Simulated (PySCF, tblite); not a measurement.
**C₄H₇BO₃: geometry, infrared bands and NMR shifts**

Aim: predict the infrared bands and NMR shifts of C₄H₇BO₃ (`C#C[C@H](CO)B(O)O`).

The runs use tblite 0.8.0 and PySCF 2.14.0, with density-fitted response routines of our own; the level of theory stands in each step. All values are computed, except where a source is named. Atoms count from 0, in the outputs and in this text.

## Step 1: The starting structure

15 atoms, charge 0, multiplicity 1; geometry from: force field or distance geometry start.

Bonds of the start (Å): C0–C1 1.21, C1–C2 1.48, C2–C3 1.48, C3–O4 1.40, C2–B5 1.61, B5–O6 1.47, B5–O7 1.48, C0–H8 1.06, C2–H9 1.11, C3–H10 1.14, C3–H11 1.11, O4–H12 1.00, O6–H13 0.98, O7–H14 1.00.

## Step 2: Relaxing the molecule with GFN2-xTB

What the job is given:

```
{"job": {"kind": "relax", "xc": "GFN2-xTB", "basis": "xTB"}, "charge": 0, "multiplicity": 1}
C     -0.229100     2.371900    -0.984100
C     -0.114200     1.344600    -0.359100
C      0.045600     0.106600     0.433100
C      1.287300    -0.583600     0.001100
O      2.375600     0.260400     0.253700
B     -1.290200    -0.772900     0.227400
O     -1.529400    -1.365400    -1.093700
O     -2.466400    -0.219700     0.925000
H     -0.357100     3.280700    -1.522800
H      0.104400     0.317000     1.518700
H      1.456600    -1.529600     0.610700
H      1.303100    -0.812100    -1.082500
H      3.225400    -0.270200     0.271800
H     -1.643700    -2.334900    -1.003100
H     -2.172300     0.215400     1.781700
```

On the command line:

```bash
OMP_NUM_THREADS=1 python probes_run.py task.json out
```

The driver reads the jobs from task.json and runs them one after another.

Standard output:

```text
step      E/eV     max force
  0    -694.10539    4.269
  1    -694.67927    2.533
  2    -694.78462    5.905
  3    -694.96878    2.299
  4    -695.04216    0.814
  5    -695.07981    0.500
  6    -695.12289    0.639
  7    -695.15496    0.781
  8    -695.22094    1.741
  9    -695.29118    0.987
 10    -695.39586    0.975
 11    -695.46785    1.077
 12    -695.51432    0.582
 13    -695.55337    0.635
 14    -695.58463    0.444
 15    -695.59076    0.241
 16    -695.59866    0.290
 17    -695.60964    0.327
 18    -695.61483    0.244
 19    -695.61717    0.145
 20    -695.61909    0.116
 21    -695.62096    0.119
 22    -695.62220    0.101
 23    -695.62288    0.070
 24    -695.62340    0.064
 25    -695.62399    0.077
 26    -695.62463    0.070
 27    -695.62519    0.087
 28    -695.62569    0.069
 29    -695.62624    0.074
 30    -695.62685    0.067
 31    -695.62742    0.071
 32    -695.62790    0.054
 33    -695.62839    0.073
 34    -695.62898    0.075
 35    -695.62954    0.067
 36    -695.62997    0.072
 37    -695.63034    0.067
 38    -695.63080    0.083
 39    -695.63129    0.082
 40    -695.63177    0.055
 41    -695.63211    0.058
 42    -695.63241    0.055
 43    -695.63277    0.062
 44    -695.63322    0.063
 45    -695.63356    0.042
 46    -695.63378    0.068
 47    -695.63395    0.029
 48    -695.63414    0.043
 49    -695.63431    0.029
 50    -695.63447    0.036
 51    -695.63463    0.032
 52    -695.63483    0.035
 53    -695.63506    0.037
 54    -695.63534    0.047
 55    -695.63564    0.050
 56    -695.63596    0.047
 57    -695.63635    0.049
 58    -695.63687    0.061
 59    -695.63757    0.064
 60    -695.63838    0.072
 61    -695.63918    0.075
 62    -695.63995    0.075
 63    -695.64070    0.077
 64    -695.64141    0.085
 65    -695.64204    0.063
 66    -695.64251    0.098
 67    -695.64314    0.071
 68    -695.64402    0.074
 69    -695.64481    0.087
 70    -695.64562    0.144
 71    -695.64644    0.095
 72    -695.64723    0.077
 73    -695.64832    0.088
 74    -695.64944    0.118
 75    -695.65098    0.113
 76    -695.65227    0.249
 77    -695.65442    0.130
 78    -695.65522    0.241
 79    -695.65914    0.101
 80    -695.66046    0.123
 81    -695.66174    0.188
 82    -695.66320    0.181
 83    -695.66423    0.102
 84    -695.66538    0.115
 85    -695.66605    0.110
 86    -695.66671    0.081
 87    -695.66732    0.084
 88    -695.66827    0.081
 89    -695.66898    0.088
 90    -695.66947    0.087
 91    -695.67020    0.101
 92    -695.67106    0.127
 93    -695.67245    0.088
 94    -695.67367    0.144
 95    -695.67507    0.186
 96    -695.67643    0.317
 97    -695.67679    0.285
 98    -695.67954    0.077
 99    -695.68047    0.051
100    -695.68151    0.102
101    -695.68186    0.068
102    -695.68269    0.051
103    -695.68309    0.054
104    -695.68333    0.048
105    -695.68350    0.037
106    -695.68367    0.035
107    -695.68384    0.037
108    -695.68402    0.047
109    -695.68424    0.053
110    -695.68452    0.047
111    -695.68478    0.053
112    -695.68508    0.076
113    -695.68537    0.071
114    -695.68586    0.086
115    -695.68642    0.073
116    -695.68696    0.063
117    -695.68741    0.052
118    -695.68776    0.067
119    -695.68802    0.046
120    -695.68826    0.050
121    -695.68862    0.046
122    -695.68902    0.055
123    -695.68938    0.045
124    -695.68976    0.079
125    -695.69007    0.048
126    -695.69032    0.024
127    -695.69038    0.016
128    -695.69043    0.014
129    -695.69047    0.014
130    -695.69054    0.015
131    -695.69060    0.018
132    -695.69067    0.019
133    -695.69073    0.023
134    -695.69080    0.023
135    -695.69088    0.020
136    -695.69100    0.026
137    -695.69115    0.036
138    -695.69132    0.033
139    -695.69147    0.027
140    -695.69158    0.029
141    -695.69165    0.020
142    -695.69171    0.018
143    -695.69177    0.020
144    -695.69184    0.019
145    -695.69190    0.019
146    -695.69195    0.014
147    -695.69197    0.012
148    -695.69199    0.010
```

Step by step: (not every step is listed)

```
step  energy from step 0 (eV)  largest force (eV/Å)
   0                   0.0000                4.2693
   1                  -0.5739                2.5329
   2                  -0.6792                5.9046
   3                  -0.8634                2.2990
   4                  -0.9368                0.8139
   5                  -0.9744                0.5002
   6                  -1.0175                0.6388
   7                  -1.0496                0.7813
   8                  -1.1155                1.7414
  21                  -1.5156                0.1195
  34                  -1.5236                0.0747
  47                  -1.5286                0.0293
  60                  -1.5330                0.0716
  73                  -1.5429                0.0876
  86                  -1.5613                0.0809
  99                  -1.5751                0.0513
 112                  -1.5797                0.0757
 125                  -1.5847                0.0480
 138                  -1.5859                0.0328
 143                  -1.5864                0.0199
 144                  -1.5864                0.0190
 145                  -1.5865                0.0186
 146                  -1.5866                0.0140
 147                  -1.5866                0.0122
 148                  -1.5866                0.0102
```

Close pairs (by a distance rule), those that changed most:

```
  bond  before (Å)  after (Å)  change (Å)
 B5–O6       1.468      1.346      -0.121
 B5–O7       1.475      1.355      -0.120
 C2–C3       1.485      1.535      +0.050
O7–H14       1.005      0.958      -0.046
O4–H12       1.002      0.962      -0.040
C3–H10       1.138      1.098      -0.040
 C1–C2       1.478      1.450      -0.029
O6–H13       0.980      0.959      -0.022
```

The next job starts from the end point, and lists it.

## Step 3: Vibrational analysis with GFN2-xTB

What the job is given:

```
{"job": {"kind": "ir", "xc": "GFN2-xTB", "basis": "xTB"}, "charge": 0, "multiplicity": 1}
C     -0.317620     2.545682    -0.442685
C     -0.084700     1.452642    -0.011375
C      0.099480     0.092726     0.456444
C      1.333454    -0.542712    -0.199768
O      2.493964     0.084387     0.305275
B     -1.241727    -0.783309     0.225343
O     -1.169778    -2.120143     0.365526
O     -2.431138    -0.218342    -0.093589
H     -0.456454     3.524803    -0.792818
H      0.312327     0.136381     1.531292
H      1.340013    -1.615373     0.035764
H      1.272270    -0.423145    -1.290759
H      3.266601    -0.283756    -0.133975
H     -2.002053    -2.575443     0.228113
H     -2.419053     0.733591    -0.204701
```

Standard output:

```text
mode    cm-1     km/mol
  1      29.0      1.91
  2      81.3      2.02
  3     111.0      0.78
  4     150.0      8.63
  5     185.9     11.98
  6     280.4    135.13
  7     311.1     13.34
  8     317.0      3.32
  9     397.7     13.87
 10     420.8      1.64
 11     491.6     13.10
 12     552.7     10.56
 13     593.8     18.64
 14     635.2    128.66
 15     638.5    245.60
 16     666.1     16.90
 17     778.5     34.79
 18     895.4      4.06
 19     955.9    119.41
 20     970.3    162.93
 21    1028.2     46.26
 22    1067.2     21.84
 23    1079.7     48.74
 24    1135.0     11.00
 25    1203.3      1.95
 26    1225.5     31.95
 27    1236.6    497.82
 28    1285.1     63.64
 29    1313.1    330.09
 30    1365.4     39.25
 31    1482.3      1.84
 32    2283.8     29.20
 33    2872.9     64.24
 34    2904.7     56.45
 35    2921.5     30.90
 36    3394.1      2.57
 37    3567.2      5.62
 38    3592.9     33.19
 39    3603.3     18.99
```

The strongest bands and the atoms that carry them (share of the mass-weighted mode):

```
cm⁻¹  km/mol                       atoms
 280   135.1                    H12 87 %
 635   128.7           H8 37 %, H13 29 %
 638   245.6           H8 39 %, H13 31 %
 956   119.4  H13 63 %, O6 21 %, O7 13 %
 970   162.9                    H14 75 %
1237   497.8            B5 51 %, O7 14 %
1313   330.1            B5 58 %, O6 13 %
2873    64.2          H11 65 %, H10 25 %
```

## Step 4: Shielding tensors: PBE0/pcSseg-1

Same as in step 3 but for these lines:

```diff
@@ -1,2 +1,2 @@
-{"job": {"kind": "ir", "xc": "GFN2-xTB", "basis": "xTB"}, "charge": 0, "multiplicity": 1}
+{"job": {"kind": "nmr", "xc": "PBE0", "basis": "pcSseg-1"}, "charge": 0, "multiplicity": 1}
 C     -0.317620     2.545682    -0.442685
```

Level: GIAO PBE0/pcSseg-1 NMR shielding, non-relativistic, gas phase.

Standard output:

```text
coarse grid: 13032 points
cycle   1  E = -406.4248229123  dE =  1.221e+00  |g| = 1.037e+00  |ddm| = 3.561e+00
cycle   2  E = -406.2746814069  dE =  1.501e-01  |g| = 1.406e+00  |ddm| = 1.698e+00
cycle   3  E = -406.6172821859  dE = -3.426e-01  |g| = 1.109e-01  |ddm| = 1.029e+00
cycle   4  E = -406.6195279296  dE = -2.246e-03  |g| = 4.991e-02  |ddm| = 1.506e-01
cycle   5  E = -406.6199542395  dE = -4.263e-04  |g| = 2.854e-02  |ddm| = 5.370e-02
cycle   6  E = -406.6201463842  dE = -1.921e-04  |g| = 4.392e-03  |ddm| = 2.154e-02
cycle   7  E = -406.6201503646  dE = -3.980e-06  |g| = 1.450e-03  |ddm| = 3.423e-03
final grid: 127272 points
cycle   8  E = -406.6968013620  dE = -4.313e-05  |g| = 1.034e-02  |ddm| = 3.721e-02
cycle   9  E = -406.6967827029  dE =  1.866e-05  |g| = 1.457e-02  |ddm| = 1.776e-02
cycle  10  E = -406.6968216852  dE = -3.898e-05  |g| = 1.236e-03  |ddm| = 1.018e-02
cycle  11  E = -406.6968219757  dE = -2.904e-07  |g| = 4.922e-04  |ddm| = 1.106e-03
cycle  12  E = -406.6968220262  dE = -5.047e-08  |g| = 1.932e-04  |ddm| = 4.583e-04
cycle  13  E = -406.6968220351  dE = -8.918e-09  |g| = 3.600e-05  |ddm| = 1.727e-04
cycle  14  E = -406.6968220353  dE = -2.175e-10  |g| = 1.356e-05  |ddm| = 3.194e-05
converged SCF energy = -406.6968220353

GIAO shielding tensors (ppm)
atom      isotropic    diamagn.    paramagn.     s11        s22        s33       span
  0 C      112.370     258.846    -146.475     38.425     43.754    254.932    216.506
  1 C       93.292     263.992    -170.700     -9.653     -3.671    293.201    302.854
  2 C      161.516     250.534     -89.018    149.235    164.637    170.676     21.441
  3 C      117.229     243.226    -125.997     94.631    107.039    150.019     55.388
  4 O      298.695     384.677     -85.983    244.759    272.493    378.832    134.074
  5 B       73.228     192.220    -118.992     60.419     64.463     94.801     34.382
  6 O      224.072     385.516    -161.443    120.906    259.800    291.511    170.605
  7 O      203.442     387.383    -183.941     77.170    246.761    286.394    209.223
  8 H       30.227      34.384      -4.156     24.618     25.172     40.891     16.273
  9 H       29.298      29.169       0.129     26.095     27.838     33.961      7.867
 10 H       27.349      29.953      -2.603     21.203     28.932     31.913     10.709
 11 H       27.718      30.305      -2.587     23.514     28.491     31.148      7.634
 12 H       31.200      29.600       1.601     21.489     27.079     45.033     23.544
 13 H       27.458      28.848      -1.391     21.360     22.859     38.154     16.794
 14 H       25.997      32.059      -6.063     18.320     25.702     33.967     15.647
```

It took 43 s on 1 thread of Arm Neoverse N1, shared host; peak memory 0.77 GiB.

The references, computed at this level on geometries of the same kind, shield at (ppm): 1H TMS 31.72, 13C TMS 186.9, 17O H2O 336.1, 11B BF3·OEt2 100.1. Their shielding less the atom's gives the shift. The references are single molecules in the gas phase, so shifts against H2O, NH3, PH3, H3PO4 or CFCl3 are not on the usual liquid scales and can be off by tens of ppm. Atoms listed in one row are averaged.

```
   atoms                                   environment  σ (ppm)  δ (ppm)  δ scaled to CDCl3
      C1                                 alkyne carbon     93.3     93.6               89.5
      C0                        terminal alkyne carbon    112.4     74.6               70.9
      C3                           sp3 CH2 bonded to O    117.2     69.7               66.1
      C2                propargylic sp3 CH bonded to B    161.5     25.4               22.9
H13, H14             hydrogen on an oxygen bonded to B    26.73     4.99                  –
     H10            hydrogen on an sp3 CH2 bonded to O    27.35     4.37               4.22
     H11            hydrogen on an sp3 CH2 bonded to O    27.72     4.00               3.88
      H9  hydrogen on a propargylic sp3 CH bonded to B    29.30     2.42               2.39
      H8          hydrogen on a terminal alkyne carbon    30.23     1.49               1.51
     H12                 hydrogen on an alcohol oxygen    31.20     0.52                  –
  O6, O7                         oxygen bonded to B, H    213.8    122.3                  –
      O4                                alcohol oxygen    298.7     37.4                  –
      B5                        boron bonded to C, 2 O     73.2     26.8                  –
```

The scaled column applies a straight-line fit of computed shieldings to shifts measured in CDCl3 (root-mean-square error 0.16 ppm for H, 1.9 ppm for C).

The run also stored atomic charges by several schemes (e):

```
 atoms  Mulliken    IAO  Hirshfeld  ESP fit
    C0     -0.39  -0.28      -0.13    -0.44
    C1      0.23  -0.01      -0.03    -0.09
    C2     -0.47  -0.30      -0.09     0.08
    C3      0.10  -0.03       0.01     0.19
    O4     -0.45  -0.55      -0.23    -0.63
    B5      0.61   0.52       0.26     0.51
O6, O7     -0.40  -0.55      -0.25    -0.67
```

Mayer bond orders: C0–C1 2.56, C1–C2 1.03, C2–C3 1.03, C3–O4 0.97, C2–B5 0.83, B5–O6 1.25, B5–O7 1.27.

## Step 5: Summary of results

| quantity | value |
| --- | --- |
| strongest single infrared mode (GFN2-xTB) | 1237 cm⁻¹, 498 km/mol |
| zero-point energy (GFN2-xTB) | 68.7 kcal/mol |
| 13C shifts against TMS (PBE0/pcSseg-1) | 93.6, 74.6, 69.7, 25.4 ppm |
| 1H shifts against TMS (PBE0/pcSseg-1, means over atoms taken as alike) | 4.99, 4.37, 4.00, 2.42, 1.49, 0.52 ppm |
| 17O shifts against H2O (PBE0/pcSseg-1, means over atoms taken as alike) | 122.3, 37.4 ppm |
| 11B shifts against BF3·OEt2 (PBE0/pcSseg-1) | 26.8 ppm |

**Reading.** Relaxing lowered the energy by 1.587 eV in 148 steps; the close pair that moved most is B5–O6, from 1.468 to 1.346 Å. All 39 modes are real, so the xTB geometry is a minimum. The strongest single mode, at 1237 cm⁻¹, moves mainly B5. Unscaled tight-binding wavenumbers are off by several per cent, some by more. Its intensities can rank the bands wrongly. At PBE0/pcSseg-1: The widest tensor belongs to C1: span 303 ppm, with a paramagnetic part of -171 ppm.
